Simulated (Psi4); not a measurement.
# Li4H4 ((LiH)4 cube) at CC2/2ZaPa-NR, part 2 of 2

Psi4 1.11.

### Step 3. The distorted shape

job.json reads:

```json
{
 "schema_name": "qcschema_input",
 "schema_version": 1,
 "molecule": {
  "schema_name": "qcschema_molecule",
  "schema_version": 2,
  "symbols": ["Li", "H", "Li", "H", "Li", "H", "Li", "H"],
  "geometry": [2.45676868, 0.6720981, 1.31639267, 0.9666346, 2.81609255, -1.01585629, -1.8065914, 1.93242827, 0.69107095, -0.33634101, 0.09895929, 3.1586073, -0.88638171, -2.48290927, 0.9383076, 2.12911663, -2.23993206, -0.64871841, 0.3363259, -0.11649028, -2.74768257, -2.68402337, -0.75487756, -1.35317619],
  "molecular_charge": 0,
  "molecular_multiplicity": 1,
  "fix_symmetry": "c1",
  "fix_com": true,
  "fix_orientation": true
 },
 "driver": "energy",
 "model": {
  "method": "cc2",
  "basis": "2ZaPa-NR"
 },
 "keywords": {
  "freeze_core": true,
  "scf_type": "pk"
 }
}
```

On the command line:

```
$ psi4 --qcschema job.json -n 1 --memory 1600MB
```

stdout:

```text
Psi4 1.11 release

   => Loading Basis Set <=

    Name: 2ZAPA-NR
    Role: ORBITAL
    Keyword: BASIS

         ---------------------------------------------------------
                                   SCF
                              RHF Reference
                        1 Threads,   1525 MiB Core
         ---------------------------------------------------------

  ==> Geometry <==

    Molecular point group: c1
    Full point group: C1

    Geometry (in Bohr), charge = 0, multiplicity = 1:

       Center              X                  Y                   Z               Mass
    ------------   -----------------  -----------------  -----------------  -----------------
         LI           2.456768680000     0.672098100000     1.316392670000     7.016003436600
         H            0.966634600000     2.816092550000    -1.015856290000     1.007825032230
         LI          -1.806591400000     1.932428270000     0.691070950000     7.016003436600
         H           -0.336341010000     0.098959290000     3.158607300000     1.007825032230
         LI          -0.886381710000    -2.482909270000     0.938307600000     7.016003436600
         H            2.129116630000    -2.239932060000    -0.648718410000     1.007825032230
         LI           0.336325900000    -0.116490280000    -2.747682570000     7.016003436600
         H           -2.684023370000    -0.754877560000    -1.353176190000     1.007825032230

  Running in c1 symmetry.

  Rotational constants: A =      0.35688  B =      0.34802  C =      0.34214 [cm^-1]
  Rotational constants: A =  10699.09009  B =  10433.24519  C =  10257.22880 [MHz]
  Nuclear repulsion =   25.501474256908711

  Charge       = 0
  Multiplicity = 1
  Electrons    = 16
  Nalpha       = 8
  Nbeta        = 8

  ==> Algorithm <==

  SCF Algorithm Type is PK.
  DIIS enabled.
  MOM disabled.
  Fractional occupation disabled.
  Guess Type is SAD.
  Energy threshold   = 1.00e-08
  Density threshold  = 1.00e-08
  Integral threshold = 1.00e-12

  ==> Primary Basis <==

  Basis Set: 2ZAPA-NR
    Blend: 2ZAPA-NR
    Number of shells: 48
    Number of basis functions: 96
    Number of Cartesian functions: 100
    Spherical Harmonics?: true
    Max angular momentum: 2

  ==> Integral Setup <==

  Using in-core PK algorithm.
   Calculation information:
      Number of atoms:                   8
      Number of AO shells:              48
      Number of primitives:             96
      Number of atomic orbitals:       100
      Number of basis functions:        96

      Integral cutoff                 1.00e-12
      Number of threads:                 1

  Performing in-core PK
  Using 21682992 doubles for integral storage.
  We computed 692076 shell quartets total.
  Whereas there are 692076 unique shell quartets.

  ==> DiskJK: Disk-Based J/K Matrices <==

    J tasked:                  Yes
    K tasked:                  Yes
    wK tasked:                  No
    Memory [MiB]:             1144
    Schwarz Cutoff:          1E-12

  Minimum eigenvalue in the overlap matrix is 1.7384915725E-04.
  Reciprocal condition number of the overlap matrix is 1.2279348934E-05.
    Using symmetric orthogonalization.

  ==> Pre-Iterations <==

  SCF Guess: Superposition of Atomic Densities via on-the-fly atomic UHF (no occupation information).

   -------------------------
    Irrep   Nso     Nmo
   -------------------------
     A         96      96
   -------------------------
    Total      96      96
   -------------------------

  ==> Iterations <==

                        Total Energy        Delta E     RMS |[F,P]|

   @RHF iter SAD:   -31.10275166287721   -3.11028e+01   0.00000e+00
   @RHF iter   1:   -32.06899438505451   -9.66243e-01   2.89147e-03 ADIIS/DIIS
   @RHF iter   2:   -32.14273232107863   -7.37379e-02   2.45056e-04 ADIIS/DIIS
   @RHF iter   3:   -32.14320195975161   -4.69639e-04   4.82966e-05 DIIS
   @RHF iter   4:   -32.14323177957928   -2.98198e-05   5.07472e-06 DIIS
   @RHF iter   5:   -32.14323241175321   -6.32174e-07   8.25763e-07 DIIS
   @RHF iter   6:   -32.14323242771140   -1.59582e-08   9.24379e-08 DIIS
   @RHF iter   7:   -32.14323242788027   -1.68875e-10   1.37271e-08 DIIS
   @RHF iter   8:   -32.14323242788517   -4.90274e-12   1.81437e-09 DIIS
  Energy and wave function converged.

  ==> Post-Iterations <==

    Orbital Energies [Eh]
    ---------------------

    Doubly Occupied:

       1A     -2.395479     2A     -2.391900     3A     -2.390415
       4A     -2.388863     5A     -0.442107     6A     -0.351669
       7A     -0.349379     8A     -0.345060

    Virtual:

       9A      0.007841    10A      0.011800    11A      0.011935
      12A      0.012057    13A      0.025544    14A      0.025628
      15A      0.025940    16A      0.026029    17A      0.026095
      18A      0.034093    19A      0.034155    20A      0.034211
      21A      0.034312    22A      0.037937    23A      0.038260
      24A      0.038738    25A      0.075005    26A      0.081248
      27A      0.082022    28A      0.082422    29A      0.086527
      30A      0.087184    31A      0.105056    32A      0.105117
      33A      0.105533    34A      0.119707    35A      0.120102
      36A      0.120418    37A      0.138884    38A      0.155590
      39A      0.156098    40A      0.156931    41A      0.215980
      42A      0.217726    43A      0.218075    44A      0.219044
      45A      0.220507    46A      0.233034    47A      0.324902
      48A      0.326828    49A      0.328222    50A      0.331985
      51A      0.332047    52A      0.335342    53A      0.374653
      54A      0.404969    55A      0.406779    56A      0.410091
      57A      0.501333    58A      0.511920    59A      0.513345
      60A      0.517707    61A      0.518996    62A      0.523197
      63A      0.554924    64A      0.558891    65A      0.563326
      66A      0.587398    67A      0.592409    68A      0.661415
      69A      0.664615    70A      0.667237    71A      0.830402
      72A      0.852315    73A      0.852969    74A      0.910635
      75A      0.917767    76A      0.924995    77A      1.127552
      78A      1.223127    79A      1.224535    80A      1.226935
      81A      1.917122    82A      1.921873    83A      1.928841
      84A      2.089996    85A      2.105211    86A      2.107016
      87A      2.115629    88A      2.164959    89A      2.167316
      90A      2.187220    91A      2.202763    92A      2.205020
      93A      2.289353    94A      2.332712    95A      2.348658
      96A      2.362972

    Final Occupation by Irrep:
              A
    DOCC [     8 ]
    NA   [     8 ]
    NB   [     8 ]

  @RHF Final Energy:   -32.14323242788517

   => Energetics <=

    Nuclear Repulsion Energy =             25.5014742569087112
    One-Electron Energy =                 -93.1796693905123874
    Two-Electron Energy =                  35.5349627057185060
    Total Energy =                        -32.1432324278851738

Computation Completed

Properties will be evaluated at   0.000000,   0.000000,   0.000000 [a0]

Properties computed using the SCF density matrix

 Multipole Moments:

 ------------------------------------------------------------------------------------
     Multipole            Electronic (a.u.)      Nuclear  (a.u.)        Total (a.u.)
 ------------------------------------------------------------------------------------

 L = 1.  Multiply by 2.5417464519 to convert [e a0] to [Debye]
 Dipole X            :         -0.3513202            0.3757513            0.0244311
 Dipole Y            :          0.1092401           -0.0643773            0.0448628
 Dipole Z            :         -0.7029082            0.7351224            0.0322142
 Magnitude           :                                                    0.0603929

 ------------------------------------------------------------------------------------

	total time  =          2 seconds =       0.03 minutes
 MINTS: Wrapper to libmints.

   Calculation information:
      Number of threads:                 1
      Number of atoms:                   8
      Number of AO shells:              48
      Number of SO shells:              48
      Number of primitives:             96
      Number of atomic orbitals:       100
      Number of basis functions:        96

      Number of irreps:                  1
      Integral cutoff                 1.00e-12
      Number of functions per irrep: [  96 ]

 OEINTS: Overlap, kinetic, potential, dipole, and quadrupole integrals
         stored in file 35.

      Computing two-electron integrals...done
      Computed 10790172 non-zero two-electron integrals.
        Stored in file 33.

	Wfn Parameters:
	--------------------
	Wavefunction         = CC2
	Number of irreps     = 1
	Number of MOs        = 96
	Number of active MOs = 92
	AO-Basis             = NONE
	Semicanonical        = false
	Reference            = RHF
	Print Level          = 1

	IRREP	# MOs	# FZDC	# DOCC	# SOCC	# VIRT	# FZVR
	-----	-----	------	------	------	------	------
	 A	   96	    4	    4	    0	    88	    0
	Transforming integrals...
	IWL integrals will be deleted.
	(OO|OO)...
	Presorting SO-basis two-electron integrals.
	Sorting File: SO Ints (nn|nn) nbuckets = 1
	Constructing frozen core operators
	Starting first half-transformation.
	Sorting half-transformed integrals.
	First half integral transformation complete.
	Starting second half-transformation.
	Two-electron integral transformation complete.
	(OO|OV)...
	Starting second half-transformation.
	Two-electron integral transformation complete.
	(OO|VV)...
	Starting second half-transformation.
	Two-electron integral transformation complete.
	(OV|OO)...
	Starting first half-transformation.
	Sorting half-transformed integrals.
	First half integral transformation complete.
	Starting second half-transformation.
	Two-electron integral transformation complete.
	(OV|OV)...
	Starting second half-transformation.
	Two-electron integral transformation complete.
	(OV|VV)...
	Starting second half-transformation.
	Two-electron integral transformation complete.
	(VV|OO)...
	Starting first half-transformation.
	Sorting half-transformed integrals.
	First half integral transformation complete.
	Starting second half-transformation.
	Two-electron integral transformation complete.
	(VV|OV)...
	Starting second half-transformation.
	Two-electron integral transformation complete.
	(VV|VV)...
	Starting second half-transformation.
	Two-electron integral transformation complete.
	Frozen core energy     =    -47.78902850920765

	Size of irrep 0 of <ab|cd> integrals:     59.970 (MW) /    479.756 (MB)
	Total:                                    59.970 (MW) /    479.756 (MB)

	Size of irrep 0 of <ia|bc> integrals:      2.726 (MW) /     21.807 (MB)
	Total:                                     2.726 (MW) /     21.807 (MB)

	Size of irrep 0 of tijab amplitudes:       0.124 (MW) /      0.991 (MB)
	Total:                                     0.124 (MW) /      0.991 (MB)

	Nuclear Rep. energy          =     25.50147425690871
	SCF energy                   =    -32.14323242788517
	One-electron energy          =    -16.73492750707973
	Two-electron energy          =      6.87924933149330
	Reference energy             =    -32.14323242788537

	total time  =          4 seconds =       0.07 minutes
            **************************
            *                        *
            *        CCENERGY        *
            *                        *
            **************************

    Nuclear Rep. energy (wfn)     =   25.501474256908711
    SCF energy          (wfn)     =  -32.143232427885174
    Reference energy    (file100) =  -32.143232427885373

    Input parameters:
    -----------------
    Wave function   =     CC2
    Reference wfn   =     RHF
    Brueckner       =     No
    Memory (Mbytes) =     1600.0
    Maxiter         =     50
    R_Convergence   =     1.0e-07
    E_Convergence   =     1.0e-06
    Restart         =     Yes
    DIIS            =     Yes
    AO Basis        =     NONE
    ABCD            =     NEW
    Cache Level     =     2
    Cache Type      =     LOW
    Print Level     =     1
    Num. of threads =     1
    # Amps to Print =     10
    Print MP2 Amps? =     No
    Analyze T2 Amps =     No
    Print Pair Ener =     No
    Local CC        =     No
    SCS-MP2         =     False
    SCSN-MP2        =     False
    SCS-CCSD        =     False

MP2 correlation energy -0.1031025892345695
                Solving CC Amplitude Equations
                ------------------------------
  Iter             Energy              RMS        T1Diag      D1Diag    New D1Diag    D2Diag
  ----     ---------------------    ---------   ----------  ----------  ----------   --------
     0        -0.103102589234569    0.000e+00    0.000000    0.000000    0.000000    0.110775
     1        -0.103101484326315    1.068e-02    0.003777    0.005768    0.005768    0.110775
     2        -0.103370631940583    3.507e-03    0.004978    0.007620    0.007620    0.111250
     3        -0.103405146720142    1.178e-03    0.005498    0.008463    0.008463    0.111335
     4        -0.103398536130725    2.352e-04    0.005549    0.008563    0.008563    0.111345
     5        -0.103398551080243    4.708e-05    0.005559    0.008586    0.008586    0.111347
     6        -0.103398647670398    1.025e-05    0.005559    0.008588    0.008588    0.111347
     7        -0.103398643832644    1.786e-06    0.005559    0.008588    0.008588    0.111347
     8        -0.103398642969420    4.049e-07    0.005559    0.008588    0.008588    0.111347
     9        -0.103398643062918    9.318e-08    0.005559    0.008588    0.008588    0.111347

    Iterations converged.

    Largest TIA Amplitudes:
              0  44         0.0050300321
              2  70        -0.0039323092
              3  69        -0.0038997894
              1  71        -0.0038379814
              2  41         0.0033470995
              3  42         0.0031579319
              2  23         0.0030081914
              1  43         0.0029366674
              3  24         0.0028079018
              0  68        -0.0026509351

    Largest TIjAb Amplitudes:
      0   0  44  44        -0.0210870918
      3   3  69  69        -0.0162102563
      2   2  70  70        -0.0152372559
      3   3  44  44        -0.0145511271
      1   1  44  44        -0.0141192688
      2   2  44  44        -0.0140258113
      1   1  71  71        -0.0130338446
      3   3  42  42        -0.0109005552
      2   2  41  41        -0.0108179178
      3   3  36  36        -0.0105922343

    SCF energy       (wfn)                    =  -32.143232427885174
    Reference energy (file100)                =  -32.143232427885373

    Opposite-spin MP2 correlation energy      =   -0.097678200790976
    Same-spin MP2 correlation energy          =   -0.005424388443594
    Singles MP2 correlation energy            =   -0.000000000000000
    MP2 correlation energy                    =   -0.103102589234569
      * MP2 total energy                      =  -32.246335017119939
    CC2 correlation energy                    =   -0.103398643062918
      * CC2 total energy                      =  -32.246631070948290

    Psi4 run time: 0:00:11.13
```

The result, in JSON:

```text
{
 "driver": "energy",
 "model": {
  "method": "cc2",
  "basis": "2ZaPa-NR"
 },
 "success": true,
 "return_result": -32.24663107094829,
 "properties": {
  "calcinfo_nbasis": 96,
  "calcinfo_nmo": 96,
  "calcinfo_nalpha": 8,
  "calcinfo_nbeta": 8,
  "calcinfo_natom": 8,
  "nuclear_repulsion_energy": 25.50147425690871,
  "return_energy": -32.24663107094829,
  "scf_one_electron_energy": -93.17966939051239,
  "scf_two_electron_energy": 35.534962705718506,
  "scf_dipole_moment": [0.024431101395052, 0.044862828347830286, 0.03221420409947828],
  "scf_total_energy": -32.143232427885174,
  "scf_iterations": 8,
  "mp2_same_spin_correlation_energy": -0.005424388443593997,
  "mp2_opposite_spin_correlation_energy": -0.0976782007909755,
  "mp2_singles_energy": -1.706398022605163e-26,
  "mp2_doubles_energy": -0.1031025892345695,
  "mp2_correlation_energy": -0.1031025892345695,
  "mp2_total_energy": -32.24633501711994
 }
}
```

Wall time 12 s (1 thread of Intel Xeon 6975P-C (Granite Rapids), shared host); peak memory 1.1 GiB.

### Step 4. What came out

The summary covers parts 1 to 2.

At CC2/2ZaPa-NR, 4 core orbitals frozen:

| quantity | value |
| --- | --- |
| first shape: ground-state or mean-field energy | -32.24753 Eh |
| first shape: HOMO energy (Hartree–Fock orbitals) | -9.47 eV |
| first shape: LUMO energy (Hartree–Fock orbitals) | 0.21 eV |
| first shape: HOMO–LUMO gap (Hartree–Fock orbitals) | 9.68 eV |
| first shape: correlation energy (4 core orbitals frozen) | -103.2 mEh |
| first shape: T1 diagnostic | 0.006 |
| distorted shape: ground-state or mean-field energy | -32.24663 Eh |
| distorted shape: HOMO energy (Hartree–Fock orbitals) | -9.39 eV |
| distorted shape: LUMO energy (Hartree–Fock orbitals) | 0.21 eV |
| distorted shape: HOMO–LUMO gap (Hartree–Fock orbitals) | 9.60 eV |
| distorted shape: correlation energy (4 core orbitals frozen) | -103.4 mEh |
| distorted shape: T1 diagnostic | 0.006 |
| energy change with the atoms displaced | 0.024 eV |

With the atoms displaced the energy rises by 0.02 eV (0.6 kcal/mol). The first shape isn't relaxed at this level, so the change isn't measured from a minimum.
